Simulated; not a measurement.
# Si2Cl: a trial structure relaxed, part 2 of 2

Where does this trial cell of Si2Cl go when cell and atoms are let free?

DFT PBE, scalar-relativistic, plane waves, PAW.

### 4 Relaxation on the finer mesh

The end of the coarse run is made exact in the group found at a tolerance of 0.06 Å and reduced to its primitive cell.

The input, input.yaml:

```yaml
crystal:
  lattice:
    - [0.0, 3.7829958485, 3.7829958485]
    - [3.7829958485, 0.0, 3.7829958485]
    - [3.7829958485, 3.7829958485, 0.0]
  atoms:
    - { symbol: Si, position: [0.625, 0.625, 0.625] }
    - { symbol: Si, position: [0.125, 0.625, 0.625] }
    - { symbol: Si, position: [0.625, 0.625, 0.125] }
    - { symbol: Si, position: [0.625, 0.125, 0.625] }
    - { symbol: Cl, position: [0.0, 0.0, 0.0] }
    - { symbol: Cl, position: [0.25, 0.25, 0.25] }
basis:
  ecutwfc: 420
kpoints:
  mp_grid: { grid: [8, 8, 8] }
hamiltonian:
  xc: pbe
scf:
  occupations: { method: gaussian, width: 0.1 }
output:
  forces: true
  stress: true
  eigenvalues: true
  write_density: true
  write_potential: true
  elf: true
  volumetric_format: npy
relax:
  adjacent_minimum: "off"
  f_tol: 0.01
  max_steps: 80
  cell: { stress_tol: 0.05 }
```

On the command line:

```sh
$ dft run input.yaml --threads 1 --pin off --max-ram 2560MiB --backend cpu --events-out ev --progress --plain --runs-dir out
```

Log, cut to the lines that bear on the results:

```text
Warning: RAYON_NUM_THREADS=1 ignored (pool sized by the plan → 1); use --threads N
[...]
Pseudopotentials: kind: paw
Pseudopotential: Si, paw, valence charge 4, recommended cutoff 420 eV (normal), Si.paw
Pseudopotential: Cl, paw, valence charge 7, recommended cutoff 420 eV (normal), Cl.paw
Functional definition: PBE
[...]
Crystal: 6 atoms, lattice volume = 108.277 Å³
Basis set: ecut = 420 eV, 2085 PW (Γ), exchange–correlation on 72×72×72 points (8 copies of the dense FFT grid, shifted against one another)
Bands: 21, of which v1, the nominal top of the filled ones, is band 15 counted from 1 (14 counted from 0)
Symmetry: 48 space group operations
Space group: Fd-3m (ITA 227), of the structure as read, at distance tolerance 4.8e-5 Å
k-points: 29 of 512
[...]
SCF iter   1: F=—  HF=-4698.988077 eV  |F-HF|=—  |Δ(HF+E_count)|=         —  Δρ=2.53e-3  dr2=1.89e-2  ethr=1.77e-3  ⟨swp⟩=6.7  Hψ=3422  notcnv=0
[...]
  k-point 0: bands = ["-8.6276", "-7.3472", "-3.3269", "1.3888", "2.1291", "2.1291", "2.1291", "2.4463", "2.4463", "2.4463", "3.4102", "3.4102", "3.4102", "6.1023", "6.1023", "7.4131", "7.4131", "7.4131", "12.0518", "14.3771", "14.3771"]
[...]
--- Relaxed structure (2 steps of the walk, 2 accepted, 1 SCFs on fresh bases) ---
  F+E_penalty+E_count = -4698.98467617 eV   max|allowed force component| = 4.626e-17 eV/Å   (the final SCF, on the basis selected at the relaxed cell)
  cell:  # Å, volume = 108.5059 Å³
    - [3.98075940069968e-37, 3.7856558662510693, 3.7856558662510693]
    - [3.7856558662510693, 3.582683460629712e-36, 3.7856558662510693]
    - [3.7856558662510693, 3.7856558662510693, 3.98075940069968e-36]
  atoms:
    - { symbol: Si, position: [0.625, 0.625, 0.625] }
    - { symbol: Si, position: [0.125, 0.625, 0.625] }
    - { symbol: Si, position: [0.625, 0.625, 0.125] }
    - { symbol: Si, position: [0.625, 0.125, 0.625] }
    - { symbol: Cl, position: [1.264468304093663e-35, -1.6699378258082755e-35, -2.0069084092495753e-35] }
    - { symbol: Cl, position: [0.25, 0.25, 0.25] }
```

Run time: 53 s. Hardware: 1 thread of Intel Xeon at 2.50GHz (Skylake/Cascade Lake), shared host; peak memory 0.41 GiB.

The steps of the relaxation:

| step | energy from step 1 (eV/cell) | largest force component (eV/Å) | pressure (GPa) | volume (Å³) |
| --- | --- | --- | --- | --- |
| 1 | 0.0000 | 0.0000 | 0.14 | 108.28 |
| 2 | -0.0001 | 0.0000 | 0.02 | 108.51 |
| 3 | -0.0001 | 0.0000 | 0.02 | 108.51 |

Step 1 is the start. Step 3 repeats the geometry before it on a plane-wave basis chosen anew for that cell, so its energy need not be comparable with the rows above.

Lengths and angles in the start's conventional setting:

|  | before | after | change |
| --- | --- | --- | --- |
| a (Å) | 7.566 | 7.571 | +0.1 % |
| b (Å) | 7.566 | 7.571 | +0.1 % |
| c (Å) | 7.566 | 7.571 | +0.1 % |
| volume (Å³/atom) | 18.05 | 18.08 | +0.2 % |
| shortest distance (Å) | 2.675 | 2.677 | +0.1 % |
| space group (0.01 Å) | Fd-3m | Fd-3m | same |

Forces and stress were held to the start's 48 operations: a distortion of lower symmetry was not tested.

Axes a, b and c in the maps are those of this run's conventional cell (a, b, c = 7.571, 7.571, 7.571 Å).

Density in a lattice plane of the grid's cell (edges 7.57 and 7.57 Å, at 0.125 of the third edge), which holds Si.

Ten even steps from ' ' (0.07 e/Å³) to '@' (0.68 e/Å³):
```
##++--..  ..::========++==::::....        ..--++
--::..    ..--==..  ::====::..              ..::
        ..::====::  ::==--..    ..::--::..      
    ....::::==++==--==--::..  ..--++##++--..    
  ::----====--====----::      ..==##@@##==..    
::--==--==++==::::....        ..--++##++--..  ..
--==::  ::====::..              ..::--::..    ..
====::  ..==--..    ..::--::..              ..::
==++========::..  ..--++##++--..        ....::::
--======--::      ..==##@@##==..      ::--======
==::::....        ..--++##++--..  ..::========++
==::..              ..::--::..    ..--==..  ::==
--..    ..::--::..              ..::====::  ::==
::..  ..--++##++--..        ....::::==++==--==--
      ..==##@@##==..      ::----====--====----::
      ..--++##++--..  ..::--==--==++==::::....  
        ..::--::..    ..--==::  ::====::..      
--::..              ..::====::  ..==--..    ..::
##++--..        ....::::==++========::..  ..--++
@@##==..      ::--======--======--::      ..==##
```
Columns run along the first of these edges and rows up along the second, over one cell in 24 and 20 even steps from the bottom left corner. Atoms in the plane (fractional): Si at (0.12, 0.62), Si at (0.62, 0.12), Si at (0.38, 0.88), Si at (0.88, 0.38).

ELF in the same plane.

Ten even steps from '0' (0.06) to '9' (0.83):
```
986202687679865431000268
642114875757852101100025
110125875657841125652000
013456897678620268986200
367888888876300379997300
687679865431000268986202
875657852101100025652114
875757841124652000110125
897678620268986200013456
788886300379997300368888
865431000268986202687679
852101100025642114875757
841125652000110125875657
620268986200013456897678
300379997300367888888876
000268986202687679865431
100025652114875657852101
652000110125875757841124
986200013456897678620268
997300368888788886300379
```
Columns run along the first of these edges and rows up along the second, over one cell in 24 and 20 even steps from the bottom left corner. Atoms in the plane (fractional): Si at (0.12, 0.62), Si at (0.62, 0.12), Si at (0.38, 0.88), Si at (0.88, 0.38).

Both are smooth fields of the valence electrons: close to the nuclei they are not physical.

Outside the cores ELF peaks at 0.87 in the shell around Cl, 0.7 Å from Cl; 0.81 on the Si–Si line, 0.9 Å from Si.

### 5 The same system, input altered

The input, input.yaml:

```yaml
crystal:
  lattice:
    - [0.0, 3.7856558663, 3.7856558663]
    - [3.7856558663, 0.0, 3.7856558663]
    - [3.7856558663, 3.7856558663, 0.0]
  atoms:
    - { symbol: Si, position: [0.625, 0.625, 0.625] }
    - { symbol: Si, position: [0.125, 0.625, 0.625] }
    - { symbol: Si, position: [0.625, 0.625, 0.125] }
    - { symbol: Si, position: [0.625, 0.125, 0.625] }
    - { symbol: Cl, position: [0.0, 0.0, 0.0] }
    - { symbol: Cl, position: [0.25, 0.25, 0.25] }
basis:
  ecutwfc: 420
kpoints:
  mp_grid: { grid: [8, 8, 8] }
hamiltonian:
  xc: pbe
scf:
  occupations: { method: fermi_dirac, width: 2.0 }
  max_iter: 80
output:
  forces: true
  eigenvalues: true
  stress: true
```

On the command line:

```sh
$ dft run input.yaml --threads 1 --pin off --max-ram 2560MiB --backend cpu --events-out ev --progress --plain --runs-dir out
```

Log, cut to the lines that bear on the results:

```text
Warning: RAYON_NUM_THREADS=1 ignored (pool sized by the plan → 1); use --threads N
band count auto-derived: 59 (N_el = 30.0; filled up to band 15; 21 by the electrons, moments and atoms)
[...]
[... 4 set-up lines as earlier in the session ...]
[...]
Crystal: 6 atoms, lattice volume = 108.506 Å³
Basis set: ecut = 420 eV, 2109 PW (Γ), exchange–correlation on 72×72×72 points (8 copies of the dense FFT grid, shifted against one another)
Bands: 59, of which v1, the nominal top of the filled ones, is band 15 counted from 1 (14 counted from 0)
[... 2 set-up lines as earlier in the session ...]
k-points: 29 of 512
[...]
SCF iter   7: F=-4717.806866 eV  HF=-4717.806866 eV  |F-HF|=3.18e-9  |Δ(HF+E_count)|=   2.92e-7  Δρ=2.78e-6  dr2=6.53e-9  ethr=3.33e-10  ⟨swp⟩=8.6  Hψ=6618  notcnv=0
[...]
SCF converged after 7 iterations
Free energy (F): -4717.806866 eV
[...]
E sigma→0 (E₀):  -4699.992235 eV
Entropy (-TS):   -35.629261 eV (-5938.210 meV/atom)
Fermi energy:    7.446145 eV
[...]
--- Forces (eV/Å), atoms counted from 1 ---
  atom   1  Si    -0.00000000     0.00000000    -0.00000000
  atom   2  Si    -0.00000000     0.00000000    -0.00000000
  atom   3  Si    -0.00000000     0.00000000     0.00000000
  atom   4  Si    -0.00000000    -0.00000000    -0.00000000
  atom   5  Cl     0.00000000     0.00000000    -0.00000000
  atom   6  Cl    -0.00000000    -0.00000000     0.00000000
[...]
--- Stress (GPa, compression-positive) ---
       14.636907       0.000000      -0.000000
        0.000000      14.636907      -0.000000
       -0.000000       0.000000      14.636907
  P = ⅓ Tr σ = 14.6369 GPa (146.369 kbar)
--- Band table (eV; the first three rows and the last of 29) ---
[...]
```

Wall time 31 s (1 thread of Intel Xeon at 2.50GHz (Skylake/Cascade Lake), shared host); peak memory 0.45 GiB.

### 6 Checking the result

The program finished normally. Convergence says nothing about whether the input makes sense.

The suspect setting: scf.occupations.method is fermi_dirac; scf.occupations.width is 2.0. The width is far wider than usual, so occupations near the Fermi level are blurred and the entropy term grows. A Fermi-Dirac width of 2 eV is an electron temperature of 23200 K.

To undo it: set scf.occupations.method to gaussian and scf.occupations.width to 0.1.

| run | ending | energy change | pressure (GPa) | gap (eV) | force (eV/Å) | cycles | time |
| --- | --- | --- | --- | --- | --- | --- | --- |
| step 4 | converged | 0 | 0.0 | 0.00 | 0.00 | - | 53 s |
| altered | converged | -170.5 meV/atom (σ→0) | 14.6 | 0.00 | 0.00 | 7 | 31 s |

Changing the smearing moves the energy by -170.5 meV/atom (σ→0 values), and the pressure goes from 0.0 to 14.6 GPa.

### 7 Summary of results

This closing draws on all 2 parts. Changes of volume or cell count from the first structure of part 1.

```
                                                              quantity                                                                      value
                                symmetry at the end (tolerance 0.05 Å)                                                space group Fd-3m (No. 227)
                                                     conventional cell  a = 7.571 Å, b = 7.571 Å, c = 7.571 Å, α = 90.00°, β = 90.00°, γ = 90.00°
                                                                volume                                                              18.08 Å³/atom
energy over the elements (uncorrected; H, N, O, F and Cl as molecules)                                                              +0.53 eV/atom
                                                       gap on the mesh                                                               none (metal)
```

What this shows: The space group Fd-3m (No. 227) is kept, and the volume per atom shrinks by 29.5 % from the first guess. With a positive formation energy it can't be a ground state. No finished test with a distortion of lower symmetry is shown, so the end may be a saddle point. The final runs have no spin polarisation, so a magnetic state may lie lower.
